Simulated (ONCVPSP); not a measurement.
**Hafnium: generating and testing an ONCV potential**

Aim: build the potential from the settings below, then test how well it stands in for the atom: other configurations, scattering, ghost states and the plane-wave cutoff that it needs.

The numbers are computed with ONCVPSP 4.0.1 (PBEsol, scalar-relativistic, spin-unpolarised reference atom).

**1. The design**

The settings as typed:

```
element                 : hafnium (Hf, Z = 72)
type                    : optimised norm-conserving Vanderbilt (ONCV)
frozen core             : [Kr] 4d10 4f14 5s2
valence charge          : 10
reference configuration : 5p6 5d2 6s2
partial waves           : 6s: rc 3.10 bohr, ncon 4, nbas 8, qcut 2.6 1/bohr, 2 projectors, debl 1.1 Ha; 5p: rc 1.50 bohr, ncon 4, nbas 9, qcut 4.9 1/bohr, 2 projectors, debl 1.6 Ha; 5d: rc 2.70 bohr, ncon 4, nbas 9, qcut 5.1 1/bohr, 2 projectors, debl 2.9 Ha
local potential         : polynomial inside 1.20 bohr (lpopt 5, dvloc0 1 Ha)
core correction         : Teter function, fcfact 2, rcfact 1.75
```

The nodes and maxima of the atom's own shells, from an earlier all-electron run, set the scale for the radii.

All-electron outer shells of the reference configuration (PBEsol, scalar-relativistic, ld1.x):

| shell | level (eV) | outermost node (bohr) | outermost maximum (bohr) |
| --- | --- | --- | --- |
| 5p | -35.59 | 0.60 | 1.16 |
| 4f | -16.86 | – | 0.45 |
| 6s | -5.13 | 1.37 | 2.89 |
| 5d | -2.71 | 0.67 | 1.69 |
| 6p | -1.37 | 1.66 | 4.05 |

**2. Generation**

File Hf.dat:

```
# ATOM AND REFERENCE CONFIGURATION
# atsym  z   nc   nv     iexc    psfile
  Hf 72.00   11    3  -116133      upf
#
#   n    l    f
    1    0    2.00
    2    0    2.00
    2    1    6.00
    3    0    2.00
    3    1    6.00
    3    2   10.00
    4    0    2.00
    4    1    6.00
    4    2   10.00
    4    3   14.00
    5    0    2.00
    5    1    6.00
    5    2    2.00
    6    0    2.00
#
# PSEUDOPOTENTIAL AND OPTIMIZATION
# lmax
    2
#
#   l,   rc,      ep,       ncon, nbas, qcut
    0    3.10    0.00    4    8    2.60
    1    1.50    0.00    4    9    4.90
    2    2.70    0.00    4    9    5.10
#
# LOCAL POTENTIAL
# lloc, lpopt,  rc(5),   dvloc0
    4    5    1.20    1.00
#
# VANDERBILT-KLEINMAN-BYLANDER PROJECTORs
# l, nproj, debl
    0    2    1.10
    1    2    1.60
    2    2    2.90
#
# MODEL CORE CHARGE
# icmod, fcfact, rcfact
    3    2.00    1.75
#
# LOG DERIVATIVE ANALYSIS
# epsh1, epsh2, depsh
   -3.00    5.00    0.02
#
# OUTPUT GRID
# rlmax, drl
    6.00    0.01
#
# TEST CONFIGURATIONS
# ncnf
    4
# nvcnf
#   n    l    f
    3
    5    1    6.00
    5    2    2.00
    6    0    1.00
#
    3
    5    1    6.00
    5    2    2.00
    6    0    0.00
#
    3
    5    1    6.00
    5    2    1.00
    6    0    0.00
#
    3
    5    1    6.00
    5    2    2.50
    6    0    1.50
#
```

The run is started by

```sh
$ oncvpsp.x < Hf.dat > Hf.out
```

The output, Hf.out (without the consistency checks and plot data):

```text
ONCVPSP  (Optimized Norm-Conservinng Vanderbilt PSeudopotential)
scalar-relativistic version 4.0.1

#   n    l    f        energy (Ha)
    1    0    2.00    -2.3983972E+03
    2    0    2.00    -4.1018111E+02
    2    1    6.00    -3.6018756E+02
    3    0    2.00    -9.3452265E+01
    3    1    6.00    -7.8519957E+01
    3    2   10.00    -6.0845255E+01
    4    0    2.00    -1.8815769E+01
    4    1    6.00    -1.3916936E+01
    4    2   10.00    -7.5891446E+00
    4    3   14.00    -6.1959107E-01
    5    0    2.00    -2.4637216E+00
    5    1    6.00    -1.3078983E+00
    5    2    2.00    -9.9752009E-02
    6    0    2.00    -1.8856159E-01

Reference configufation results
  iterations    33
  all-electron total energy (Ha)   -1.50736617D+04

Begin loop to  construct optimized pseudo wave functions
and semi-local pseudopoentials for all angular momenta

   Wellstate for l =  0  n =  8
     eigenvalue =   0.9114
     asymptotic potential =   1.4114
     half-point radius =  6.6039

Calculating optimized projector #   1

 for l=   0

    Fraction of norm inside rc  0.441114
    Optimizing pswf for qcut=   2.60 a_B^-1,  ecut=   3.39 Ha
    Residual kinetic energy error=  1.38D-04 Ha

    Energy error per electron        Cutoff
         Ha          eV             Ha
         0.01000     0.27211        1.63
         0.00100     0.02721        2.60
         0.00010     0.00272        4.20
         0.00001     0.00027       15.39

Calculating optimized projector #   2

 for l=   0

    Fraction of norm inside rc  0.148378
    Optimizing pswf for qcut=   2.60 a_B^-1,  ecut=   3.39 Ha
    Residual kinetic energy error=  8.49D-04 Ha

    Energy error per electron        Cutoff
         Ha          eV             Ha
         0.01000     0.27211        2.58
         0.00100     0.02721        3.59
         0.00010     0.00272        7.06
         0.00001     0.00027       15.81

   Wellstate for l =  1  n =  6
     eigenvalue =   0.2921
     asymptotic potential =   0.7921
     half-point radius =  3.6775

Calculating optimized projector #   1

 for l=   1

    Fraction of norm inside rc  0.681020
    Optimizing pswf for qcut=   4.89 a_B^-1,  ecut=  11.98 Ha
    Residual kinetic energy error=  3.43D-03 Ha

    Energy error per electron        Cutoff
         Ha          eV             Ha
         0.01000     0.27211        7.45
         0.00100     0.02721       49.71
         0.00010     0.00272      117.58
         0.00001     0.00027      149.59

Calculating optimized projector #   2

 for l=   1

    Fraction of norm inside rc  0.086127
    Optimizing pswf for qcut=   4.89 a_B^-1,  ecut=  11.98 Ha
    Residual kinetic energy error=  1.31D-03 Ha

    Energy error per electron        Cutoff
         Ha          eV             Ha
         0.01000     0.27211        6.61
         0.00100     0.02721       13.66
         0.00010     0.00272       45.31
         0.00001     0.00027      110.40

   Wellstate for l =  2  n =  8
     eigenvalue =   2.8002
     asymptotic potential =   3.3002
     half-point radius =  4.7341

Calculating optimized projector #   1

 for l=   2

    Fraction of norm inside rc  0.653833
    Optimizing pswf for qcut=   5.11 a_B^-1,  ecut=  13.04 Ha
    Residual kinetic energy error=  4.75D-06 Ha

    Energy error per electron        Cutoff
         Ha          eV             Ha
         0.01000     0.27211        7.23
         0.00100     0.02721        9.39
         0.00010     0.00272       11.02
         0.00001     0.00027       12.49

Calculating optimized projector #   2

 for l=   2

    Fraction of norm inside rc  0.203800
    Optimizing pswf for qcut=   5.11 a_B^-1,  ecut=  13.04 Ha
    Residual kinetic energy error=  2.81D-04 Ha

    Energy error per electron        Cutoff
         Ha          eV             Ha
         0.01000     0.27211        9.82
         0.00100     0.02721       11.95
         0.00010     0.00272       16.61
         0.00001     0.00027       49.01

Construct Vanderbilt / Kleinmman-Bylander projectors

B matrix Hermiticity error, ll=   0
   1   2   -4.5519E-05

  Orthonormal projector coefficients  4.8603E+00  3.4950E-01

B matrix Hermiticity error, ll=   1
   1   2    2.1197E-04

  Orthonormal projector coefficients  9.3948E+00  2.9556E+00

B matrix Hermiticity error, ll=   2
   1   2    1.3798E-04

  Orthonormal projector coefficients  3.8706E+00 -9.9563E-01

Model core correction analysis
  based on d2Exc/dn_idn_j

d2excae - all-electron derivatives

   -2.393889D-02   -1.222926D-02   -2.889751D-03
   -1.222917D-02   -1.787569D-02   -1.601022D-02
   -2.889508D-03   -1.600630D-02   -2.516038D-02

d2excps - pseudofunction derivatives with no core correction

   -3.927150D-02   -1.595781D-02   -3.657936D-03
   -1.595808D-02   -2.028606D-02   -1.713449D-02
   -3.657791D-03   -1.713057D-02   -2.546899D-02

rms 2nd derivative error    5.502619E-03

rmatch, rhocmatch    1.2000    4.3050

Teter function model core charge with specified parameters

d2excps - pseudofunction derivatives with core correction

   -2.635621D-02   -1.154706D-02   -3.007962D-03
   -1.154699D-02   -1.699741D-02   -1.623918D-02
   -3.007700D-03   -1.623556D-02   -2.520854D-02

rms 2nd derivative error    9.238097E-04

Pseudoatom total energy  -31.608634

Diagnostic tests using Vanderbilt-Kleinman-Bylander pseudopotentials
  1 or more projectors used as specified by nproj input data

   l    rcore       rmatch      e in        delta e   norm test  slope test

   0   3.1063156   3.2006300  -0.1885616  -0.0000004   1.0000182   1.0000250
   0   3.1063156   3.2006300   0.9114384   0.0000021   1.0001563   1.0001563

   1   1.5062252   1.5519575  -1.3078983  -0.0000114   1.0001357   1.0001574
   1   1.5062252   1.5519575   0.2921017   0.0000011   1.0003598   1.0003598

   2   2.7070234   2.7892145  -0.0997520  -0.0000002   1.0000231   1.0000242
   2   2.7070234   2.7892145   2.8002480   0.0000056   1.0000682   1.0000682

 Testing for bound ghosts
   n   l    E NL Schr. Eq   E Basis Diag.   E Cutoff

       0                       -7.014011     27.05  WARNING - GHOST(-)
   1   0       -0.188562       -0.187923     27.05

   2   1       -1.307910       -1.307643    174.14

   3   2       -0.099752       -0.098571     60.46

 Testing for highly-localized positive-energy ghosts
       l    <radius>/rc     E Basis Diag.   E Cutoff

       0        0.677188        2.133818     27.05  WARNING - GHOST(+)

Test configuration 0

   n   l     f        eae           eps        diff
   1   0  2.0000-2398.39720691
   2   0  2.0000 -410.18110614
   2   1  6.0000 -360.18756294
   3   0  2.0000  -93.45226497
   3   1  6.0000  -78.51995669
   3   2 10.0000  -60.84525458
   4   0  2.0000  -18.81576898
   4   1  6.0000  -13.91693594
   4   2 10.0000   -7.58914458
   4   3 14.0000   -0.61959107
   5   0  2.0000   -2.46372161
   5   1  6.0000   -1.30789827   -1.30790963   -1.14D-05
   5   2  2.0000   -0.09975201   -0.09975225   -2.39D-07
   6   0  2.0000   -0.18856159   -0.18856196   -3.68D-07

    Total energies and differences
      AE_ref= -1.50736617D+04  AE_tst= -1.50736617D+04  dif=  0.00D+00
      PS_ref= -3.16086337D+01  PS_tst= -3.16086337D+01  dif= -7.11D-15
      PSP excitation error=  7.11D-15

Test configuration 1

   n   l     f        eae           eps        diff
   1   0  2.0000-2398.65458999
   2   0  2.0000 -410.43690536
   2   1  6.0000 -360.44342818
   3   0  2.0000  -93.70801255
   3   1  6.0000  -78.77570859
   3   2 10.0000  -61.10092835
   4   0  2.0000  -19.07156123
   4   1  6.0000  -14.17270691
   4   2 10.0000   -7.84482118
   4   3 14.0000   -0.87514208
   5   0  2.0000   -2.71923942
   5   1  6.0000   -1.56379413   -1.56152380    2.27D-03
   5   2  2.0000   -0.33990324   -0.33958985    3.13D-04
   6   0  1.0000   -0.40451831   -0.40487286   -3.55D-04

    Total energies and differences
      AE_ref= -1.50736617D+04  AE_tst= -1.50733674D+04  dif=  2.94D-01
      PS_ref= -3.16086337D+01  PS_tst= -3.13140721D+01  dif=  2.95D-01
      PSP excitation error= -2.37D-04

Test configuration 2

   n   l     f        eae           eps        diff
   1   0  2.0000-2398.95594045
   2   0  2.0000 -410.73604171
   2   1  6.0000 -360.74267245
   3   0  2.0000  -94.00663328
   3   1  6.0000  -79.07433985
   3   2 10.0000  -61.39951363
   4   0  2.0000  -19.37032876
   4   1  6.0000  -14.47149218
   4   2 10.0000   -8.14353910
   4   3 14.0000   -1.17359152
   5   0  2.0000   -3.01755894
   5   1  6.0000   -1.86120774   -1.85706713    4.14D-03
   5   2  2.0000   -0.61348959   -0.61407174   -5.82D-04

    Total energies and differences
      AE_ref= -1.50736617D+04  AE_tst= -1.50728469D+04  dif=  8.15D-01
      PS_ref= -3.16086337D+01  PS_tst= -3.07922335D+01  dif=  8.16D-01
      PSP excitation error= -1.59D-03

Test configuration 3

psatom: WARNING lschvkbb convergence error n,l,iter=   3   2   4
ea(ii),et,emin,emax -1.089327E-01 -1.198259E-01 -1.198259E-01 -1.198259E-01
run_config: WARNING for fully non-local PS atom, stg. 1
 WARNING no output for configuration 4

Test configuration 4

   n   l     f        eae           eps        diff
   1   0  2.0000-2398.37118396
   2   0  2.0000 -410.15361626
   2   1  6.0000 -360.16011855
   3   0  2.0000  -93.42521751
   3   1  6.0000  -78.49290791
   3   2 10.0000  -60.81806397
   4   0  2.0000  -18.78855832
   4   1  6.0000  -13.88963135
   4   2 10.0000   -7.56165093
   4   3 14.0000   -0.59201760
   5   0  2.0000   -2.43582401
   5   1  6.0000   -1.28214162   -1.27997016    2.17D-03
   5   2  2.5000   -0.08516817   -0.08485308    3.15D-04
   6   0  1.5000   -0.18087730   -0.18119876   -3.21D-04

    Total energies and differences
      AE_ref= -1.50736617D+04  AE_tst= -1.50736156D+04  dif=  4.61D-02
      PS_ref= -3.16086337D+01  PS_tst= -3.15622776D+01  dif=  4.64D-02
      PSP excitation error= -2.38D-04
```

Wall time 4.5 s (1 thread, shared host).

Partial waves on a coarse radial grid (AE all-electron, PS pseudo):

```
r (bohr)    5p AE   5p PS    5d AE   5d PS
   0.155   0.3396  0.0397   0.1465  0.0028
   0.310  -0.3581  0.1579  -0.1986  0.0214
   0.465  -0.4177  0.3273  -0.2495  0.0667
   0.620   0.0834  0.5165  -0.0679  0.1419
   0.775   0.5688  0.7024   0.1555  0.2417
   0.930   0.8657  0.8434   0.3441  0.3541
   1.085   0.9864  0.9315   0.4813  0.4640
   1.240   0.9863  0.9648   0.5717  0.5574
   1.395   0.9168  0.9156   0.6251  0.6250
   1.550   0.8139  0.8138   0.6509  0.6637
   1.705   0.7009  0.7008   0.6574  0.6760
   1.860   0.5909  0.5908   0.6506  0.6681
   2.015   0.4906  0.4905   0.6350  0.6472
   2.170   0.4028  0.4027   0.6140  0.6201
   2.325   0.3280  0.3280   0.5898  0.5917
   2.480   0.2654  0.2654   0.5638  0.5640
   2.635   0.2137  0.2137   0.5370  0.5370
   2.790   0.1714  0.1714   0.5100  0.5100
   2.945   0.1371  0.1370   0.4833  0.4832
   3.100   0.1093  0.1093   0.4570  0.4570
   3.255   0.0869  0.0869   0.4314  0.4314
   3.410   0.0690  0.0690   0.4066  0.4066
   3.565   0.0547  0.0547   0.3827  0.3827
   3.720   0.0433  0.0433   0.3597  0.3597
   3.875   0.0342  0.0342   0.3377  0.3377
   4.030   0.0270  0.0270   0.3167  0.3167
```

Densities times 4π (e/bohr³); a dash where the program caps the true core:

```
r (bohr)  pseudo valence  true core  model core
   0.155          0.3938          –       8.463
   0.465           3.015          –       7.369
   0.775           5.131          –       5.565
   1.085           4.814      7.407       3.616
   1.395           3.039      1.797       1.993
   1.705           1.409     0.4684      0.9103
   2.015          0.6635     0.1267      0.3311
   2.325          0.3587    0.03608     0.08908
   2.635          0.2252    0.01098     0.01495
   2.945          0.1524    0.00358   0.0008341
   3.255          0.1057   0.001244   5.959e-05
   3.565          0.0735  0.0004556   0.0001727
   3.875         0.05074   0.000174   4.741e-05
```

**3. Transferability, from the output's test configurations**

1 test gave no usable energy difference (5p6 5d1 6s0).

Excitation and ionisation energies from 5p6 5d2 6s2, with the error of the potential.

| valence configuration | charge | ΔE all-electron (eV) | error AE − PS (meV) |
| --- | --- | --- | --- |
| 5p6 5d2 6s1 | +1 | 8.009 | -6.4 |
| 5p6 5d2 6s0 | +2 | 22.172 | -43 |
| 5p6 5d2.5 6s1.5 | 0 | 1.255 | -6.5 |

**4. Scattering by logarithmic derivatives**

Taken from the files of the generation run. The phase is arctan(r·R′/R) of the radial function R, unwrapped, with energies in Ha. A pole is an energy at which the radial function vanishes at the test radius. The pseudo phase is shifted by a multiple of π to meet the all-electron one at the reference energy. Levels narrower than the energy grid can be missing from the poles. The last column is the largest difference on the grid between −0.5 and +0.5 Ha.

```tsv
channel	radius (bohr)	reference (Ha)	poles AE	poles PS	window around the reference with phases within 0.05 rad (Ha)	largest difference near zero (rad)
s	3.14	-0.19	-2.46, 0.53, 3.66	0.53, 2.17, 4.00	-2.4 to 1.5	0.001
p	1.52	-1.31	0.63	0.63	below 4.7	0.000
d	2.74	-0.10	0.25, 3.21	0.25, 3.21	below 4.8	0.002
```

Phases (rad) along the scan:

```
E (Ha)    d AE    d PS    s AE     s PS
 -2.98   1.392   1.392   1.407   -1.733
 -2.54   1.373   1.374   1.377   -1.752
 -2.10   1.348   1.348  -1.776   -1.779
 -1.66   1.310   1.310  -1.819   -1.821
 -1.22   1.243   1.244  -1.898   -1.900
 -0.78   1.086   1.087  -2.114   -2.116
 -0.34   0.162   0.164  -3.437   -3.438
  0.10  -1.443  -1.442  -4.508   -4.508
  0.54  -1.745  -1.743  -4.716   -4.717
  0.98  -2.128  -2.118  -4.853   -4.853
  1.42  -3.701  -3.676  -5.119   -5.132
  1.86  -4.403  -4.400  -6.867   -7.231
  2.30  -4.572  -4.571  -7.603   -8.552
  2.74  -4.653  -4.653  -7.742  -10.802
  3.18  -4.709  -4.709  -7.806  -10.909
  3.62  -4.759  -4.758  -7.850  -10.961
  4.06  -4.819  -4.814  -7.891  -11.001
  4.50  -4.920  -4.905  -7.939  -11.040
  4.94  -5.245  -5.155  -8.023  -11.092
```

**5. Convergence and ghost test**

Read off the output, the cutoffs (Ha) at which the residual kinetic energy of the hardest occupied pseudo-wave falls to 1 and 0.1 mHa per electron: 50 Ha and 118 Ha.

The program's own ghost test: GHOST(-) flagged for s at -190.9 eV; GHOST(+) flagged for s at 58.1 eV.

Cutoff (Ha) at which the first wave of each channel reaches a given error (Ha per electron):

```
  error     s      p     d
1.0e-02   1.6    7.4   7.2
3.2e-03   2.2   13.0   8.4
1.0e-03   2.6   49.7   9.4
3.2e-04   3.1  106.2  10.3
1.0e-04   4.2  117.6  11.0
3.2e-05   8.7  125.7  11.7
1.0e-05  15.4  149.6  12.5
```

**6. Results**

| quantity | value |
| --- | --- |
| cutoffs for 1 and 0.1 mHa per electron, occupied waves | 50 Ha and 118 Ha |
| bound ghosts | s at -190.86 eV |
| GHOST(+) flags | s at 58 eV |
| largest test error (AE − PS) | -43 meV, for 5p6 5d2 6s0 (1 test unsolved) |
| largest phase difference near zero energy, channels read | 0.002 rad |
| rms error of d²Exc/dn², without and with the model core | 5.50 and 0.92 mHa |

In words: It has a bound ghost (s), a state that the atom doesn't have, and that rules the file out. By total energies transferability is fair where solved: the largest error is 43 meV on 22.2 eV, for 5p6 5d2 6s0. Of the tests 1 gave no usable energy difference, which is a warning in itself. By its cutoff, 50 Ha for the looser tolerance, it is hard. At the looser tolerance the 5p wave is the slowest; 5d needs 9 Ha. Near zero energy the phases of the channels with partial waves agree within 0.002 rad. The program also flags highly localised states, GHOST(+) (s). These are tests on the free atom; a crystal test is still owed.
